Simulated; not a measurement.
# CH8N2Si: the cost of one run

Program: an electronic-structure code, Gaussian basis. Level of theory: PBE0-D4/def2-SVP. These are calculated values, not measurements.

## Step 1: Starting geometry

The first end: 12 atoms, charge 0, spin multiplicity 1.

Atoms are counted from 1 here; the program's logs count them from 0.

Bond lengths: Si1–N2 1.714 Å, Si1–N3 1.717 Å, Si1–H5 1.496 Å, Si1–C6 1.868 Å, N2–H7 1.007 Å, N2–H8 1.006 Å, N3–H4 1.007 Å, N3–H9 1.006 Å, C6–H10 1.093 Å, C6–H11 1.093 Å, C6–H12 1.094 Å. Angles: N2–Si1–N3 106.7°, N2–Si1–H5 103.2°, N2–Si1–C6 117.3°, N3–Si1–H5 116.3°, N3–Si1–C6 105.8°, H5–Si1–C6 108.0°, Si1–N2–H7 121.8°, Si1–N2–H8 120.8°, H7–N2–H8 112.1°, Si1–N3–H4 120.2°, Si1–N3–H9 120.7°, H4–N3–H9 111.5°, Si1–C6–H10 110.4°, Si1–C6–H11 111.2°, Si1–C6–H12 111.4°, H10–C6–H11 108.1°, H10–C6–H12 107.5°, H11–C6–H12 108.1°.

As a file:

```xyz
12

Si    0.0441    0.4432    0.1219
N     1.7149    0.4380   -0.2599
N    -0.8016    0.5887   -1.3649
H    -0.5903    1.3439   -1.9965
H    -0.0860    1.5901    1.0733
C    -0.6484   -1.0780    0.9558
H     2.1134   -0.2409   -0.8873
H     2.3930    0.7969    0.3903
H    -1.7644    0.3049   -1.4378
H    -0.1442   -1.2524    1.9096
H    -0.5132   -1.9660    0.3326
H    -1.7172   -0.9682    1.1630
```

The second end:

```csv
atom,x (Å),y (Å),z (Å)
Si1,-0.45047,0.49412,0.11164
N2,1.36487,0.44042,-0.56707
N3,-1.05398,0.86086,-1.34304
H4,1.07733,0.64642,-1.53278
H5,-0.24291,1.48734,1.22684
C6,-0.58710,-1.17094,0.96632
H7,1.84612,-0.45124,-0.51789
H8,1.97337,1.17313,-0.21781
H9,-2.01192,1.06418,-1.57121
H10,0.15388,-1.29418,1.76288
H11,-0.49388,-1.99493,0.25354
H12,-1.57531,-1.25509,1.42858
```

## Step 2: The band at PBE0-D4/def2-SVP

neb/in.yaml

```yaml
crystal:
  periodic: [false, false, false]
  atoms:
    - {symbol: Si, position_ang: [0.044077, 0.443220, 0.121927]}
    - {symbol: N, position_ang: [1.714924, 0.437958, -0.259878]}
    - {symbol: N, position_ang: [-0.801646, 0.588656, -1.364864]}
    - {symbol: H, position_ang: [-0.590296, 1.343901, -1.996495]}
    - {symbol: H, position_ang: [-0.085960, 1.590121, 1.073285]}
    - {symbol: C, position_ang: [-0.648416, -1.078007, 0.955765]}
    - {symbol: H, position_ang: [2.113405, -0.240888, -0.887331]}
    - {symbol: H, position_ang: [2.393016, 0.796899, 0.390305]}
    - {symbol: H, position_ang: [-1.764441, 0.304893, -1.437817]}
    - {symbol: H, position_ang: [-0.144244, -1.252412, 1.909589]}
    - {symbol: H, position_ang: [-0.513233, -1.966014, 0.332550]}
    - {symbol: H, position_ang: [-1.717187, -0.968230, 1.162963]}
basis:
  gaussian: {orbitals: def2-SVP}
hamiltonian: {xc: pbe0, dispersion: d4}
neb:
  images: 5
  climbing: true
  max_iterations: 40
  initial_path: idpp
  final_atoms:
    - {symbol: Si, position_ang: [-0.450470, 0.494125, 0.111640]}
    - {symbol: N, position_ang: [1.364866, 0.440416, -0.567069]}
    - {symbol: N, position_ang: [-1.053975, 0.860856, -1.343042]}
    - {symbol: H, position_ang: [1.077332, 0.646424, -1.532780]}
    - {symbol: H, position_ang: [-0.242909, 1.487342, 1.226841]}
    - {symbol: C, position_ang: [-0.587100, -1.170936, 0.966315]}
    - {symbol: H, position_ang: [1.846120, -0.451240, -0.517885]}
    - {symbol: H, position_ang: [1.973365, 1.173127, -0.217810]}
    - {symbol: H, position_ang: [-2.011915, 1.064180, -1.571208]}
    - {symbol: H, position_ang: [0.153880, -1.294176, 1.762879]}
    - {symbol: H, position_ang: [-0.493884, -1.994930, 0.253537]}
    - {symbol: H, position_ang: [-1.575309, -1.255088, 1.428581]}
```

Command:

```sh
$ dft run in.yaml --threads 4 --pin off --events-out ev --progress --plain --max-ram 9574MiB
```

**Question.** How long does this run take on 4 threads of Intel Xeon 6975P-C, shared host?

About 79 s.
